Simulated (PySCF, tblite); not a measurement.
# C₃H₇Ge₂NO₂: geometry, infrared bands and NMR shifts

Aim: predict the infrared bands and NMR shifts of C₃H₇Ge₂NO₂ (`N#[C][GeH2][CH2][O][GeH2][CH]=O`).

Computed with tblite 0.8.0 and PySCF 2.14.0, with density-fitted response routines of our own, on a single molecule in the gas phase. Atoms are numbered from 0 throughout.

### Step 1. The molecule as given

15 atoms, charge 0, multiplicity 1; geometry from: force field or distance geometry start.

Bonds of the start (Å): N0–C1 1.17, C1–Ge2 1.89, Ge2–C3 1.94, C3–O4 1.40, O4–Ge5 1.77, Ge5–C6 1.90, C6–O7 1.21, Ge2–H8 1.55, Ge2–H9 1.53, C3–H10 1.10, C3–H11 1.12, Ge5–H12 1.54, Ge5–H13 1.56, C6–H14 1.10.

### Step 2. Geometry optimisation with GFN2-xTB

What the job is given:

```
{"job": {"kind": "relax", "xc": "GFN2-xTB", "basis": "xTB"}, "charge": 0, "multiplicity": 1}
N     -1.459900    -2.800500     1.150100
C     -1.495100    -1.793000     0.551900
Ge    -1.513600    -0.166700    -0.411900
C     -0.917700     1.251800     0.772800
O      0.341000     0.864900     1.252900
Ge     1.426400     0.694200    -0.135800
C      1.987900    -1.085300    -0.507900
O      1.734900    -2.042600     0.193100
H     -2.973500     0.123800    -0.853800
H     -0.647200    -0.224900    -1.666000
H     -0.824000     2.164300     0.171300
H     -1.621700     1.426300     1.622200
H      0.717500     1.267100    -1.381200
H      2.655200     1.619300     0.107200
H      2.585400    -1.290900    -1.403700
```

Run with:

```console
$ OMP_NUM_THREADS=1 python probes_run.py task.json out
```

This one command runs all jobs of the session in turn.

**Question.** This job is followed by: GFN2-xTB harmonic vibrations, gas phase; GIAO PBE0/pcSseg-1 NMR shielding, non-relativistic, gas phase. Predict these results of the whole session: strongest single infrared mode (GFN2-xTB); zero-point energy (GFN2-xTB); ¹³C shifts against TMS (PBE0/pcSseg-1); ¹H shifts against TMS (PBE0/pcSseg-1, means over atoms taken as alike); ¹⁵N shifts against NH3 (PBE0/pcSseg-1); ⁷³Ge shifts against GeMe4 (PBE0/pcSseg-1); ¹⁷O shifts against H2O (PBE0/pcSseg-1); surface potential, least and greatest.

As calculated:

```
                                                              quantity                        value
                             strongest single infrared mode (GFN2-xTB)        2035 cm⁻¹, 491 km/mol
                                          zero-point energy (GFN2-xTB)                53.2 kcal/mol
                                ¹³C shifts against TMS (PBE0/pcSseg-1)       248.7, 133.5, 62.9 ppm
¹H shifts against TMS (PBE0/pcSseg-1, means over atoms taken as alike)  12.22, 5.68, 4.87, 4.54 ppm
                                ¹⁵N shifts against NH3 (PBE0/pcSseg-1)                    363.1 ppm
                             ⁷³Ge shifts against GeMe4 (PBE0/pcSseg-1)                -91, -192 ppm
                                ¹⁷O shifts against H2O (PBE0/pcSseg-1)              868.6, -1.6 ppm
                                 surface potential, least and greatest           -1.57 V and 1.86 V
```

**Reading.** The optimisation took 223 steps and gained 1.167 eV; among the close pairs (by a distance rule), Ge5–C6 changed most, from 1.903 to 2.017 Å. No mode is imaginary among the 39: a minimum at this level. The strongest single mode, at 2035 cm⁻¹, moves mainly H13 and H9. GFN2-xTB is a fitted tight-binding method: band positions and strengths are rough. Its intensities can rank the bands wrongly. At PBE0/pcSseg-1: Shielding is most anisotropic at O7 (span 1816 ppm, paramagnetic term -938 ppm). At PBE0/pcSseg-1, counted by nearest atom on the grid, the HOMO lies on O7 27 %; O4 21 %, the LUMO on C6 44 %; O7 29 %. Spin-orbit coupling is left out, which matters for shieldings and couplings at and beside the heavy atoms.

Wall time with 15 atoms in the input: PBE0/pcSseg-1 NMR shielding in PySCF, 1.8 min, on one thread of Arm Neoverse N1. The hosts were shared with other jobs, which can slow a run.
